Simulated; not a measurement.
**BHLYP/6-31G(d) (spherical functions) run of C5H10O (SMILES OC1CCCC1)**

What is the electronic atomisation energy of C5H10O at BHLYP/6-31G* (spherical functions)? 

The calculation is run with an electronic-structure code.

56 further runs of the same task are left out: 56 set aside as unsound or not needed. Runs told in other sessions of the task aren't counted.

### Step 1. The system as given

C5H10O: 16 atoms, total charge 0, spin state singlet. As SMILES, `OC1CCCC1`. Geometry: relaxed at PBE0-D4/def2-TZVP. This is one conformer, not always the lowest.

Bond lengths: O1–C2 1.419 Å, C2–C3 1.539 Å, C3–C4 1.544 Å, C4–C5 1.532 Å, C2–C6 1.526 Å, C5–C6 1.525 Å, O1–H7 0.961 Å, C2–H8 1.091 Å, C3–H9 1.092 Å, C3–H10 1.092 Å, C4–H11 1.092 Å, C4–H12 1.093 Å, C5–H13 1.097 Å, C5–H14 1.091 Å, C6–H15 1.096 Å, C6–H16 1.091 Å. Some angles: O1–C2–C3 112.4°, O1–C2–C6 111.9°, C3–C2–C6 104.0°, C2–C3–C4 106.5°, C3–C4–C5 105.4°, C4–C5–C6 103.2°, C2–C6–C5 103.3°, O1–C2–H8 104.4°, C3–C2–H8 112.1°, C6–C2–H8 112.3°.

### Step 2. A single-point energy at BHLYP/6-31G(d) (spherical functions)

run.yaml reads:

```yaml
crystal:
  periodic: [false, false, false]
  atoms:
    - {symbol: O, position_ang: [0.395280, 2.037580, 0.510240]}
    - {symbol: C, position_ang: [0.339420, 0.684520, 0.932600]}
    - {symbol: C, position_ang: [1.267900, -0.226220, 0.110430]}
    - {symbol: C, position_ang: [0.367510, -0.975980, -0.894860]}
    - {symbol: C, position_ang: [-1.024560, -0.356480, -0.734960]}
    - {symbol: C, position_ang: [-1.046780, 0.080720, 0.725460]}
    - {symbol: H, position_ang: [0.157330, 2.074940, -0.420280]}
    - {symbol: H, position_ang: [0.623740, 0.716690, 1.985710]}
    - {symbol: H, position_ang: [2.030600, 0.385540, -0.375750]}
    - {symbol: H, position_ang: [1.796190, -0.926660, 0.761020]}
    - {symbol: H, position_ang: [0.737580, -0.915300, -1.920000]}
    - {symbol: H, position_ang: [0.324400, -2.038130, -0.639810]}
    - {symbol: H, position_ang: [-1.139870, 0.513970, -1.392260]}
    - {symbol: H, position_ang: [-1.830240, -1.045770, -0.993960]}
    - {symbol: H, position_ang: [-1.160320, -0.798390, 1.369600]}
    - {symbol: H, position_ang: [-1.838180, 0.788950, 0.976830]}
basis:
  gaussian: {orbitals: 6-31G_st_-spherical.json}
hamiltonian: {xc: {name: BHLYP}}
accuracy: high
output: {orbitals: {seedname: orbitals}}
```

The basis set 6-31G* is read from a file made from the Basis Set Exchange's data (not shown).

Launch:

```bash
$ dft run run.yaml --threads 1 --pin off --max-ram 3480MiB --events-out events.jsonl --progress --plain --runs-dir runs
```

What it wrote:

```text
Warning: RAYON_NUM_THREADS=1 ignored (pool sized by the plan → 1); use --threads N
Functional definition: BHLYP
  name "BHLYP"
  parameter a = 0.5
  exchange = (1 - a)*b88_x + a*exact_x
  correlation = lyp_c
2701 factors; integrals over basis functions are off by at most 3.6e-9 eV
mean field evaluation 1: about -7385.3362 eV, gradient 4.8e1 eV
mean field evaluation 2: about -7386.7622 eV, gradient 4.3e1 eV
mean field evaluation 4: about -7390.5146 eV, gradient 1.4e0 eV
mean field evaluation 8: about -7390.5082 eV, gradient 2.3e-2 eV
mean field evaluation 16: about -7390.5082 eV, gradient 2.8e-6 eV
mean field -7390.50822342 eV, -271.5961677442 hartree, gradient 2.8e-8 eV, S^2 0.000000; 0 other end points of the search recorded, 0 dependent functions left out
reference -7390.50824846 eV, -271.5961686645 hartree; 24, 24 occupied and 80, 80 virtual orbitals, 2701 factors
Total energy: -7390.50824846 eV, -271.5961686645 hartree
```

Wall time 11 s (1 thread of Intel Xeon Platinum 8488C (Sapphire Rapids), shared host); peak memory 0.46 GiB.

### Step 3. The C atom, same level

run.yaml reads:

```yaml
crystal:
  periodic: [false, false, false]
  atoms:
    - {symbol: C, position_ang: [0.000000, 0.000000, 0.000000]}
basis:
  gaussian: {orbitals: 6-31G_st_-spherical.json}
magnetization: {spin_polarized: true, initial_magnetization: 2}
hamiltonian: {xc: {name: BHLYP}}
accuracy: high
```

The basis set 6-31G* is read from a file made from the Basis Set Exchange's data (not shown).

Run the same way, it converges to -37.83454 Eh (log not shown).

### Step 4. The H atom

input.yaml reads:

```yaml
basis:
  gaussian:
    orbitals: "6-31G*"
crystal:
  periodic: [false, false, false]
  atoms:
    - {symbol: H, position_ang: [0.000000, 0.000000, 0.000000]}
magnetization:
  spin_polarized: true
  initial_magnetization: 1
hamiltonian:
  xc: {name: BHLYP}
accuracy: high
```

Launch:

```bash
$ dft run input.yaml --threads 1 --pin off --max-ram 3480MiB --events-out events.jsonl --progress --plain --runs-dir runs
```

What it wrote:

```text
Warning: RAYON_NUM_THREADS=1 ignored (pool sized by the plan → 1); use --threads N
[... 5 set-up lines as earlier in the session ...]
3 factors; integrals over basis functions are off by at most 5.4e-10 eV
mean field evaluation 1: about -13.5143 eV, gradient 7.8e-1 eV
mean field evaluation 2: about -13.5199 eV, gradient 1.3e-1 eV
mean field evaluation 4: about -13.5195 eV, gradient 9.6e-5 eV
mean field evaluation 8: about -13.5195 eV, gradient 6.1e-10 eV
mean field -13.51953907 eV, -0.4968338969 hartree, gradient 6.4e-9 eV, S^2 0.750000; 0 other end points of the search recorded, 0 dependent functions left out
reference -13.51955128 eV, -0.4968343455 hartree; 1, 0 occupied and 1, 2 virtual orbitals, 3 factors
Total energy: -13.51955128 eV, -0.4968343455 hartree
```

It took 0.1 s on 1 thread of Intel Xeon Platinum 8488C (Sapphire Rapids), shared host.

### Step 5. The O atom at the same level

job.yaml reads:

```yaml
crystal:
  periodic: [false, false, false]
  atoms:
    - {symbol: O, position_ang: [0.000000, 0.000000, 0.000000]}
basis:
  gaussian:
    orbitals: 6-31G_st_-spherical.json
hamiltonian:
  xc: {name: BHLYP}
magnetization:
  spin_polarized: true
  initial_magnetization: 2
accuracy: high
```

The basis set 6-31G* is read from a file made from the Basis Set Exchange's data (not shown).

Launch:

```bash
$ dft run job.yaml --threads 1 --pin off --max-ram 3480MiB --events-out events.jsonl --progress --plain --runs-dir runs
```

What it wrote:

```text
Warning: RAYON_NUM_THREADS=1 ignored (pool sized by the plan → 1); use --threads N
[... 5 set-up lines as earlier in the session ...]
96 factors; integrals over basis functions are off by at most 1.4e-9 eV
mean field evaluation 1: about -2041.9422 eV, gradient 4.2e0 eV
mean field evaluation 2: about -2042.0130 eV, gradient 8.5e-1 eV
mean field evaluation 4: about -2042.0173 eV, gradient 6.3e-2 eV
mean field evaluation 8: about -2042.0172 eV, gradient 4.5e-4 eV
mean field -2042.01724346 eV, -75.0427495683 hartree, gradient 1.8e-8 eV, S^2 2.002919; 0 other end points of the search recorded, 0 dependent functions left out
reference -2042.01725084 eV, -75.0427498394 hartree; 5, 3 occupied and 9, 11 virtual orbitals, 96 factors
Total energy: -2042.01725084 eV, -75.0427498394 hartree
```

It took 0.22 s on 1 thread of Intel Xeon Platinum 8488C (Sapphire Rapids), shared host.

### Step 6. Results

At BHLYP/6-31G* (spherical functions):

| quantity | value |
| --- | --- |
| molecule: total energy | -271.59617 Eh |
| molecule: HOMO energy | -8.83 eV |
| molecule: LUMO energy | 2.99 eV |
| molecule: HOMO–LUMO gap | 11.82 eV |
| C atom: total energy | -37.83454 Eh |
| C atom: ⟨S²⟩ | 2.003 |
| H atom: total energy | -0.49683 Eh |
| H atom: ⟨S²⟩ | 0.750 |
| O atom: total energy | -75.04275 Eh |
| O atom: ⟨S²⟩ | 2.003 |
| electronic atomisation energy | 65.644 eV |

Taking the molecule apart into free atoms costs 65.64 eV (1514 kcal/mol), before zero-point energy and without spin-orbit coupling.
